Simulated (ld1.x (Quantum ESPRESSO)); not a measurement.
# Pseudopotential generation for Au: RRKJ, LDA (PW92), part 2 of 2

Aim: build the potential from the settings below, then test how well it stands in for the atom: other configurations, scattering, ghost states and the plane-wave cutoff that it needs.

ld1.x (Quantum ESPRESSO) 7.5; LDA (PW92), scalar-relativistic. Earlier steps stand in the parts before.

### Step 3. Transferability test

File Au.test.in:

```
 &input
   title='Au', zed=79., rel=1, dft='PW', iswitch=2,
   config='[Xe] 4f14 5d10 6s1 6p0'
 /
 &test
   file_pseudo='Au.UPF', nconf=10,
   configts(1)='5s2 5p6 5d10 6s1 6p0',
   configts(2)='5s2 5p6 5d10 6s0 6p0',
   configts(3)='5s2 5p6 5d9 6s0 6p0',
   configts(4)='5s2 5p6 5d8 6s0 6p0',
   configts(5)='5s2 5p6 5d9 6s2 6p0',
   configts(6)='5s2 5p6 5d10 6s0 6p1',
   configts(7)='5s2 5p5 5d10 6s1 6p0',
   configts(8)='5s2 5p6 5d10 6s0.5 6p0',
   configts(9)='5s2 5p6 5d10 6s1 6p0', lsdts(9)=1,
   configts(10)='5s2 5p6 5d9 6s0 6p0', lsdts(10)=1
 /
```

On the command line:

```console
ld1.x < Au.test.in > Au.test.out
```

Au.test.out, the pseudopotential blocks:

```text
     ---------------------- Testing the pseudopotential ----------------------

     Au
     scalar relativistic calculation

     atomic number is 79.00   valence charge is 19.00
     dft =PW   lsd =0 sic =0 latt =0  beta=0.20 tr2=1.0E-14
     mesh =1279 r(mesh) = 100.03820 xmin = -7.00 dx = 0.01250

     n l     nl             e AE (Ry)        e PS (Ry)    De AE-PS (Ry)
     1 0     5S   1( 2.00)       -7.99500       -7.99499       -0.00001
     2 1     5P   1( 6.00)       -4.41437       -4.41444        0.00007
     3 2     5D   1(10.00)       -0.52300       -0.52300       -0.00000
     2 0     6S   1( 1.00)       -0.44708       -0.49285        0.04577  !
     3 1     6P   1( 0.00)       -0.06483       -0.06633        0.00150

     eps = 5.4E-15  iter = 23

     Etot =  -38002.725966 Ry,  -19001.362983 Ha, -517053.427329 eV
     Etotps =  -273.308005 Ry,    -136.654003 Ha,   -3718.544844 eV

     Ekin =      86.540384 Ry,      43.270192 Ha,    1177.441911 eV
     Encl =    -567.799366 Ry,    -283.899683 Ha,   -7725.303930 eV
     Ehrt =     232.966288 Ry,     116.483144 Ha,    3169.667828 eV
     Ecxc =     -25.106562 Ry,     -12.553281 Ha,    -341.592184 eV
     Epseu=       0.091251 Ry,       0.045625 Ha,       1.241531 eV

     ---------------------- End of pseudopotential test ----------------------

     ---------------------- Testing the pseudopotential ----------------------

     Au
     scalar relativistic calculation

     atomic number is 79.00   valence charge is 19.00
     dft =PW   lsd =0 sic =0 latt =0  beta=0.20 tr2=1.0E-14
     mesh =1279 r(mesh) = 100.03820 xmin = -7.00 dx = 0.01250

     n l     nl             e AE (Ry)        e PS (Ry)    De AE-PS (Ry)
     1 0     5S   1( 2.00)       -8.62488       -8.65107        0.02619  !
     2 1     5P   1( 6.00)       -5.04739       -5.07134        0.02395  !
     3 2     5D   1(10.00)       -1.14804       -1.16693        0.01889  !
     2 0     6S   1( 0.00)       -0.99927       -1.06751        0.06824  !
     3 1     6P   1( 0.00)       -0.50587       -0.51751        0.01164  !

     eps = 4.2E-15  iter = 23

     Etot =  -38002.008095 Ry,  -19001.004048 Ha, -517043.660203 eV
     Etotps =  -272.533131 Ry,    -136.266566 Ha,   -3708.002147 eV
     dEtot_ae =       0.717871 Ry
     dEtot_ps =       0.774874 Ry,   Delta E=      -0.057003 Ry

     Ekin =      86.832487 Ry,      43.416244 Ha,    1181.416175 eV
     Encl =    -555.725842 Ry,    -277.862921 Ha,   -7561.035267 eV
     Ehrt =     220.857545 Ry,     110.428773 Ha,    3004.919987 eV
     Ecxc =     -24.661578 Ry,     -12.330789 Ha,    -335.537858 eV
     Epseu=       0.164256 Ry,       0.082128 Ha,       2.234815 eV

     ---------------------- End of pseudopotential test ----------------------

     ---------------------- Testing the pseudopotential ----------------------

     Au
     scalar relativistic calculation

     atomic number is 79.00   valence charge is 19.00
     dft =PW   lsd =0 sic =0 latt =0  beta=0.20 tr2=1.0E-14
     mesh =1279 r(mesh) = 100.03820 xmin = -7.00 dx = 0.01250

     n l     nl             e AE (Ry)        e PS (Ry)    De AE-PS (Ry)
     1 0     5S   1( 2.00)       -9.58883       -9.61932        0.03048  !
     2 1     5P   1( 6.00)       -5.99869       -6.02675        0.02806  !
     3 2     5D   1( 9.00)       -2.03069       -2.05338        0.02269  !
     2 0     6S   1( 0.00)       -1.70272       -1.79272        0.08999  !
     3 1     6P   1( 0.00)       -1.08879       -1.10575        0.01697  !

     eps = 6.2E-15  iter = 24

     Etot =  -38000.427725 Ry,  -19000.213863 Ha, -517022.158170 eV
     Etotps =  -270.931670 Ry,    -135.465835 Ha,   -3686.213156 eV
     dEtot_ae =       2.298241 Ry
     dEtot_ps =       2.376335 Ry,   Delta E=      -0.078094 Ry

     Ekin =      85.229159 Ry,      42.614579 Ha,    1159.601781 eV
     Encl =    -537.018832 Ry,    -268.509416 Ha,   -7306.513434 eV
     Ehrt =     204.490283 Ry,     102.245142 Ha,    2782.232040 eV
     Ecxc =     -23.739947 Ry,     -11.869973 Ha,    -322.998428 eV
     Epseu=       0.107667 Ry,       0.053834 Ha,       1.464886 eV

     ---------------------- End of pseudopotential test ----------------------

     ---------------------- Testing the pseudopotential ----------------------

     Au
     scalar relativistic calculation

     atomic number is 79.00   valence charge is 19.00
     dft =PW   lsd =0 sic =0 latt =0  beta=0.20 tr2=1.0E-14
     mesh =1279 r(mesh) = 100.03820 xmin = -7.00 dx = 0.01250

     n l     nl             e AE (Ry)        e PS (Ry)    De AE-PS (Ry)
     1 0     5S   1( 2.00)      -10.66374      -10.69773        0.03400  !
     2 1     5P   1( 6.00)       -7.05474       -7.08607        0.03133  !
     3 2     5D   1( 8.00)       -3.00765       -3.03337        0.02572  !
     2 0     6S   1( 0.00)       -2.47611       -2.59149        0.11538  !
     3 1     6P   1( 0.00)       -1.75178       -1.77474        0.02296  !

     eps = 1.3E-15  iter = 12

     Etot =  -37997.916235 Ry,  -18998.958117 Ha, -516987.987600 eV
     Etotps =  -268.395323 Ry,    -134.197661 Ha,   -3651.704394 eV
     dEtot_ae =       4.809731 Ry
     dEtot_ps =       4.912682 Ry,   Delta E=      -0.102951 Ry

     Ekin =      82.976125 Ry,      41.488063 Ha,    1128.947700 eV
     Encl =    -516.037488 Ry,    -258.018744 Ha,   -7021.047697 eV
     Ehrt =     187.323740 Ry,      93.661870 Ha,    2548.669321 eV
     Ecxc =     -22.676720 Ry,     -11.338360 Ha,    -308.532493 eV
     Epseu=       0.019020 Ry,       0.009510 Ha,       0.258775 eV

     ---------------------- End of pseudopotential test ----------------------

     ---------------------- Testing the pseudopotential ----------------------

     Au
     scalar relativistic calculation

     atomic number is 79.00   valence charge is 19.00
     dft =PW   lsd =0 sic =0 latt =0  beta=0.20 tr2=1.0E-14
     mesh =1279 r(mesh) = 100.03820 xmin = -7.00 dx = 0.01250

     n l     nl             e AE (Ry)        e PS (Ry)    De AE-PS (Ry)
     1 0     5S   1( 2.00)       -8.20603       -8.18015       -0.02589  !
     2 1     5P   1( 6.00)       -4.61367       -4.59088       -0.02280  !
     3 2     5D   1( 9.00)       -0.67313       -0.65615       -0.01698  !
     2 0     6S   1( 2.00)       -0.51123       -0.55394        0.04271  !
     3 1     6P   1( 0.00)       -0.09118       -0.08847       -0.00271

     eps = 2.0E-16  iter = 15

     Etot =  -38002.607774 Ry,  -19001.303887 Ha, -517051.819250 eV
     Etotps =  -273.242482 Ry,    -136.621241 Ha,   -3717.653360 eV
     dEtot_ae =       0.118192 Ry
     dEtot_ps =       0.065523 Ry,   Delta E=       0.052669 Ry

     Ekin =      85.117678 Ry,      42.558839 Ha,    1158.085008 eV
     Encl =    -563.624423 Ry,    -281.812212 Ha,   -7668.500941 eV
     Ehrt =     230.079891 Ry,     115.039945 Ha,    3130.396385 eV
     Ecxc =     -24.789289 Ry,     -12.394645 Ha,    -337.275466 eV
     Epseu=      -0.026338 Ry,      -0.013169 Ha,      -0.358345 eV

     ---------------------- End of pseudopotential test ----------------------

     ---------------------- Testing the pseudopotential ----------------------

     Au
     scalar relativistic calculation

     atomic number is 79.00   valence charge is 19.00
     dft =PW   lsd =0 sic =0 latt =0  beta=0.20 tr2=1.0E-14
     mesh =1279 r(mesh) = 100.03820 xmin = -7.00 dx = 0.01250

     n l     nl             e AE (Ry)        e PS (Ry)    De AE-PS (Ry)
     1 0     5S   1( 2.00)       -8.15277       -8.17288        0.02011  !
     2 1     5P   1( 6.00)       -4.57359       -4.59168        0.01808  !
     3 2     5D   1(10.00)       -0.67538       -0.68888        0.01350  !
     2 0     6S   1( 0.00)       -0.56207       -0.62009        0.05802  !
     3 1     6P   1( 1.00)       -0.14776       -0.15459        0.00683  !

     eps = 6.6E-15  iter = 20

     Etot =  -38002.329336 Ry,  -19001.164668 Ha, -517048.030903 eV
     Etotps =  -272.863760 Ry,    -136.431880 Ha,   -3712.500585 eV
     dEtot_ae =       0.396630 Ry
     dEtot_ps =       0.444245 Ry,   Delta E=      -0.047615 Ry

     Ekin =      86.922338 Ry,      43.461169 Ha,    1182.638652 eV
     Encl =    -564.736536 Ry,    -282.368268 Ha,   -7683.632006 eV
     Ehrt =     229.724784 Ry,     114.862392 Ha,    3125.564908 eV
     Ecxc =     -24.917821 Ry,     -12.458911 Ha,    -339.024230 eV
     Epseu=       0.143476 Ry,       0.071738 Ha,       1.952090 eV

     ---------------------- End of pseudopotential test ----------------------

     ---------------------- Testing the pseudopotential ----------------------

     Au
     scalar relativistic calculation

     atomic number is 79.00   valence charge is 19.00
     dft =PW   lsd =0 sic =0 latt =0  beta=0.20 tr2=1.0E-14
     mesh =1279 r(mesh) = 100.03820 xmin = -7.00 dx = 0.01250

     n l     nl             e AE (Ry)        e PS (Ry)    De AE-PS (Ry)
     1 0     5S   1( 2.00)       -8.99997       -9.00447        0.00450
     2 1     5P   1( 5.00)       -5.38509       -5.38689        0.00180
     3 2     5D   1(10.00)       -1.38332       -1.38349        0.00017
     2 0     6S   1( 1.00)       -1.09524       -1.16530        0.07006  !
     3 1     6P   1( 0.00)       -0.56264       -0.56757        0.00494

     eps = 1.2E-15  iter = 23

     Etot =  -37997.845573 Ry,  -18998.922786 Ha, -516987.026198 eV
     Etotps =  -268.420853 Ry,    -134.210426 Ha,   -3652.051748 eV
     dEtot_ae =       4.880393 Ry
     dEtot_ps =       4.887152 Ry,   Delta E=      -0.006759 Ry

     Ekin =      87.319678 Ry,      43.659839 Ha,    1188.044746 eV
     Encl =    -547.939114 Ry,    -273.969557 Ha,   -7455.091440 eV
     Ehrt =     216.022418 Ry,     108.011209 Ha,    2939.134723 eV
     Ecxc =     -24.105277 Ry,     -12.052639 Ha,    -327.969004 eV
     Epseu=       0.281443 Ry,       0.140721 Ha,       3.829227 eV

     ---------------------- End of pseudopotential test ----------------------

     ---------------------- Testing the pseudopotential ----------------------

     Au
     scalar relativistic calculation

     atomic number is 79.00   valence charge is 19.00
     dft =PW   lsd =0 sic =0 latt =0  beta=0.20 tr2=1.0E-14
     mesh =1279 r(mesh) = 100.03820 xmin = -7.00 dx = 0.01250

     n l     nl             e AE (Ry)        e PS (Ry)    De AE-PS (Ry)
     1 0     5S   1( 2.00)       -8.29879       -8.31120        0.01241  !
     2 1     5P   1( 6.00)       -4.71981       -4.73130        0.01148  !
     3 2     5D   1(10.00)       -0.82544       -0.83461        0.00917  !
     2 0     6S   1( 0.50)       -0.71562       -0.77223        0.05661  !
     3 1     6P   1( 0.00)       -0.27428       -0.28026        0.00598  !

     eps = 6.9E-15  iter = 16

     Etot =  -38002.436121 Ry,  -19001.218060 Ha, -517049.483783 eV
     Etotps =  -272.992476 Ry,    -136.496238 Ha,   -3714.251856 eV
     dEtot_ae =       0.289845 Ry
     dEtot_ps =       0.315529 Ry,   Delta E=      -0.025684 Ry

     Ekin =      86.705240 Ry,      43.352620 Ha,    1179.684890 eV
     Encl =    -561.975015 Ry,    -280.987507 Ha,   -7646.059591 eV
     Ehrt =     227.043315 Ry,     113.521657 Ha,    3089.081664 eV
     Ecxc =     -24.891759 Ry,     -12.445880 Ha,    -338.669636 eV
     Epseu=       0.125743 Ry,       0.062871 Ha,       1.710818 eV

     ---------------------- End of pseudopotential test ----------------------

     ---------------------- Testing the pseudopotential ----------------------

     Au
     scalar relativistic calculation

     atomic number is 79.00   valence charge is 19.00
     dft =PW   lsd =1 sic =0 latt =0  beta=0.20 tr2=1.0E-14
     mesh =1279 r(mesh) = 100.03820 xmin = -7.00 dx = 0.01250

     n l     nl             e AE (Ry)        e PS (Ry)    De AE-PS (Ry)
     1 0     5S   1( 1.00)       -7.99356       -7.99651        0.00295
     2 1     5P   1( 3.00)       -4.41389       -4.41577        0.00187
     3 2     5D   1( 5.00)       -0.53020       -0.53119        0.00099
     2 0     6S   1( 1.00)       -0.46581       -0.51168        0.04587  !
     3 1     6P   1( 0.00)       -0.07735       -0.07830        0.00095
     1 0     5S   2( 1.00)       -7.99211       -7.98939       -0.00272
     2 1     5P   2( 3.00)       -4.41064       -4.40916       -0.00148
     3 2     5D   2( 5.00)       -0.51153       -0.51078       -0.00075
     2 0     6S   2( 0.00)       -0.42301       -0.46914        0.04613  !
     3 1     6P   2( 0.00)       -0.04835       -0.05096        0.00261

     eps = 4.4E-15  iter = 25

     Etot =  -38002.736588 Ry,  -19001.368294 Ha, -517053.571845 eV
     Etotps =  -273.318581 Ry,    -136.659290 Ha,   -3718.688737 eV
     dEtot_ae =      -0.010622 Ry
     dEtot_ps =      -0.010576 Ry,   Delta E=      -0.000046 Ry

     Ekin =      86.550206 Ry,      43.275103 Ha,    1177.575543 eV
     Encl =    -567.839584 Ry,    -283.919792 Ha,   -7725.851120 eV
     Ehrt =     232.999805 Ry,     116.499902 Ha,    3170.123840 eV
     Ecxc =     -25.120547 Ry,     -12.560274 Ha,    -341.782455 eV
     Epseu=       0.091539 Ry,       0.045770 Ha,       1.245454 eV

     ---------------------- End of pseudopotential test ----------------------

     ---------------------- Testing the pseudopotential ----------------------

     Au
     scalar relativistic calculation

     atomic number is 79.00   valence charge is 19.00
     dft =PW   lsd =1 sic =0 latt =0  beta=0.20 tr2=1.0E-14
     mesh =1279 r(mesh) = 100.03820 xmin = -7.00 dx = 0.01250

     n l     nl             e AE (Ry)        e PS (Ry)    De AE-PS (Ry)
     1 0     5S   1( 1.00)       -9.60537       -9.64127        0.03590  !
     2 1     5P   1( 3.00)       -6.01837       -6.05071        0.03234  !
     3 2     5D   1( 5.00)       -2.05150       -2.07624        0.02474  !
     2 0     6S   1( 0.00)       -1.71519       -1.80605        0.09087  !
     3 1     6P   1( 0.00)       -1.09633       -1.11358        0.01725  !
     1 0     5S   2( 1.00)       -9.57056       -9.59502        0.02446  !
     2 1     5P   2( 3.00)       -5.97719       -6.00045        0.02326  !
     3 2     5D   2( 4.00)       -2.00814       -2.02846        0.02033  !
     2 0     6S   2( 0.00)       -1.68918       -1.77815        0.08896  !
     3 1     6P   2( 0.00)       -1.08058       -1.09721        0.01663  !

     eps = 8.0E-16  iter = 18

     Etot =  -38000.438556 Ry,  -19000.219278 Ha, -517022.305531 eV
     Etotps =  -270.943610 Ry,    -135.471805 Ha,   -3686.375606 eV
     dEtot_ae =       2.287410 Ry
     dEtot_ps =       2.364395 Ry,   Delta E=      -0.076985 Ry

     Ekin =      85.236417 Ry,      42.618208 Ha,    1159.700526 eV
     Encl =    -537.036638 Ry,    -268.518319 Ha,   -7306.755692 eV
     Ehrt =     204.502042 Ry,     102.251021 Ha,    2782.392032 eV
     Ecxc =     -23.753453 Ry,     -11.876726 Ha,    -323.182190 eV
     Epseu=       0.108022 Ry,       0.054011 Ha,       1.469717 eV

     ---------------------- End of pseudopotential test ----------------------
```

Energies count from the reference configuration 5s2 5p6 5d10 6s1 6p0; the error is all-electron less pseudo. Spin-polarised rows fill open shells by Hund's rule and count from the unpolarised reference.

| valence configuration | charge | ΔE all-electron (eV) | error AE − PS (meV) |
| --- | --- | --- | --- |
| 5s2 5p6 5d10 6s0 6p0 | +1 | 9.767 | -776 |
| 5s2 5p6 5d9 6s0 6p0 | +2 | 31.269 | -1063 |
| 5s2 5p6 5d8 6s0 6p0 | +3 | 65.440 | -1401 |
| 5s2 5p6 5d9 6s2 6p0 | 0 | 1.608 | +717 |
| 5s2 5p6 5d10 6s0 6p1 | 0 | 5.396 | -648 |
| 5s2 5p5 5d10 6s1 6p0 | +1 | 66.401 | -92 |
| 5s2 5p6 5d10 6s0.5 6p0 | +0.5 | 3.944 | -349 |
| 5s2 5p6 5d10 6s1 6p0 (spin-polarised) | 0 | -0.145 | -0.6 |
| 5s2 5p6 5d9 6s0 6p0 (spin-polarised) | +2 | 31.122 | -1047 |

### Step 4. Scattering by logarithmic derivatives

Taken from the files of the generation run. The phase is arctan(r·u′/u) with u = r·R, unwrapped, with energies in Ry. A pole is an energy at which the radial function vanishes at the test radius. The pseudo phase is shifted by a multiple of π to meet the all-electron one at the reference energy. Levels narrower than the energy grid can be missing from the poles. The last column is the largest difference on the grid between −1 and +1 Ry.

```tsv
channel	radius (bohr)	reference (Ry)	poles AE	poles PS	window around the reference with phases within 0.05 rad (Ry)	largest difference near zero (rad)
s	1.61	-8.00	-7.30	-7.30	below -0.7	0.167
p	1.61	-4.41	-2.98	-2.99	below 4.0	0.006
d	1.61	-0.52	2.85	2.85	the whole range	0.000
```

Phases (rad) along the scan:

| E (Ry) | s AE | s PS | d AE | d PS |
| --- | --- | --- | --- | --- |
| -10.00 | 1.202 | 1.200 | 1.358 | 1.358 |
| -9.52 | 1.113 | 1.110 | 1.352 | 1.352 |
| -9.04 | 0.886 | 0.881 | 1.345 | 1.345 |
| -8.56 | -0.097 | -0.105 | 1.337 | 1.337 |
| -8.08 | -1.238 | -1.238 | 1.328 | 1.328 |
| -7.60 | -1.500 | -1.501 | 1.318 | 1.318 |
| -7.12 | -1.600 | -1.601 | 1.307 | 1.307 |
| -6.64 | -1.654 | -1.656 | 1.294 | 1.294 |
| -6.16 | -1.690 | -1.692 | 1.279 | 1.279 |
| -5.68 | -1.718 | -1.720 | 1.261 | 1.261 |
| -5.20 | -1.740 | -1.744 | 1.240 | 1.240 |
| -4.72 | -1.761 | -1.766 | 1.214 | 1.214 |
| -4.24 | -1.780 | -1.786 | 1.181 | 1.181 |
| -3.76 | -1.799 | -1.807 | 1.139 | 1.138 |
| -3.28 | -1.819 | -1.829 | 1.081 | 1.080 |
| -2.80 | -1.840 | -1.853 | 0.997 | 0.997 |
| -2.32 | -1.863 | -1.881 | 0.868 | 0.868 |
| -1.84 | -1.889 | -1.912 | 0.650 | 0.650 |
| -1.36 | -1.919 | -1.950 | 0.265 | 0.265 |
| -0.88 | -1.954 | -1.997 | -0.304 | -0.304 |
| -0.40 | -1.997 | -2.057 | -0.804 | -0.804 |
| 0.08 | -2.049 | -2.137 | -1.101 | -1.101 |
| 0.56 | -2.116 | -2.250 | -1.271 | -1.271 |
| 1.04 | -2.205 | -2.416 | -1.378 | -1.378 |
| 1.52 | -2.326 | -2.667 | -1.450 | -1.450 |
| 2.00 | -2.494 | -3.030 | -1.503 | -1.503 |
| 2.48 | -2.731 | -3.457 | -1.544 | -1.545 |
| 2.96 | -3.043 | -3.822 | -1.578 | -1.578 |
| 3.44 | -3.392 | -4.076 | -1.607 | -1.607 |
| 3.92 | -3.706 | -4.243 | -1.633 | -1.633 |
| 4.40 | -3.944 | -4.357 | -1.657 | -1.657 |
| 4.88 | -4.114 | -4.438 | -1.679 | -1.679 |

### Step 5. Plane-wave convergence, by spherical Bessel functions

This step uses the generator's waves and projectors in a separate script. Basis: spherical Bessel functions vanishing at 20 bohr, q² up to the cutoff; potential fixed at the reference.

All-electron valence levels (Ry): 5s -7.9950, 6s -0.4471, 5d -0.5230, 5p -4.4144, 6p -0.0648. The lowest levels of each channel (Ry) by cutoff; the last column sums, over occupied levels, occupation times the distance from the level at 400 Ry. A positive value at high cutoff is not a bound level.

| cutoff (Ry) | s #1 | s #2 | d #1 | p #1 | p #2 | f #1 | Σ f·Δε (mRy) |
| --- | --- | --- | --- | --- | --- | --- | --- |
| 8 | -6.9605 | -0.3698 | 0.0474 | -2.8766 | -0.0132 | 0.1159 | 17124.1 |
| 21 | -7.2376 | -0.4364 | -0.3943 | -4.2344 | -0.0595 | 0.1159 | 3940.1 |
| 45 | -7.9245 | -0.4831 | -0.4976 | -4.3400 | -0.0632 | 0.1159 | 853.2 |
| 90 | -7.9950 | -0.4923 | -0.5206 | -4.4085 | -0.0661 | 0.1159 | 61.2 |
| 140 | -7.9950 | -0.4928 | -0.5230 | -4.4140 | -0.0663 | 0.1159 | 4.6 |
| 160 | -7.9950 | -0.4928 | -0.5231 | -4.4143 | -0.0663 | 0.1159 | 2.0 |
| 230 | -7.9950 | -0.4928 | -0.5231 | -4.4145 | -0.0663 | 0.1159 | 0.3 |
| 300 | -7.9950 | -0.4928 | -0.5231 | -4.4145 | -0.0663 | 0.1159 | 0.1 |
| 400 | -7.9950 | -0.4928 | -0.5231 | -4.4145 | -0.0663 | 0.1159 | 0.0 |

The sum stays within 10 mRy from 140 Ry and within 1 mRy from 230 Ry. The sum leaves out empty levels, which can need more. Ghost test: no level below the all-electron spectrum of its channel (s, d, p, f tested).

### Step 6. Summary of results

The summary covers parts 1 to 2.

```
                                                quantity                               value
               cutoffs for 10 and 1 mRy, occupied levels                   140 Ry and 230 Ry
                                            bound ghosts                          none found
                       largest miss of a reference level                        623 meV (6s)
         largest test error (AE − PS), unpolarised tests  -1401 meV, for 5s2 5p6 5d8 6s0 6p0
largest phase difference near zero energy, channels read                           0.167 rad
```

**Reading.** Already in the reference configuration the 6s level is off by 623 meV; it has no partial wave or projector of its own. The worst unpolarised test, 5s2 5p6 5d8 6s0 6p0, is off by 1401 meV on 65.4 eV; by total energies transferability rates as poor. That test lies far up in energy; among those under 40 eV, nearer to bonding, the largest error is 1063 meV. The potential is very hard: the looser tolerance needs 140 Ry. The slowest occupied level is 5p: taken alone it needs 140 Ry to come within 1 mRy, against 100 Ry for 5d. No bound ghost shows below the valence levels. Near zero energy the largest phase difference among the channels read is 0.17 rad, in the s channel. 

Time and hardware: the calculation behind this took 2.2 s of wall time on one thread of Arm Neoverse V2. The machine was shared with other jobs, which can slow a run.
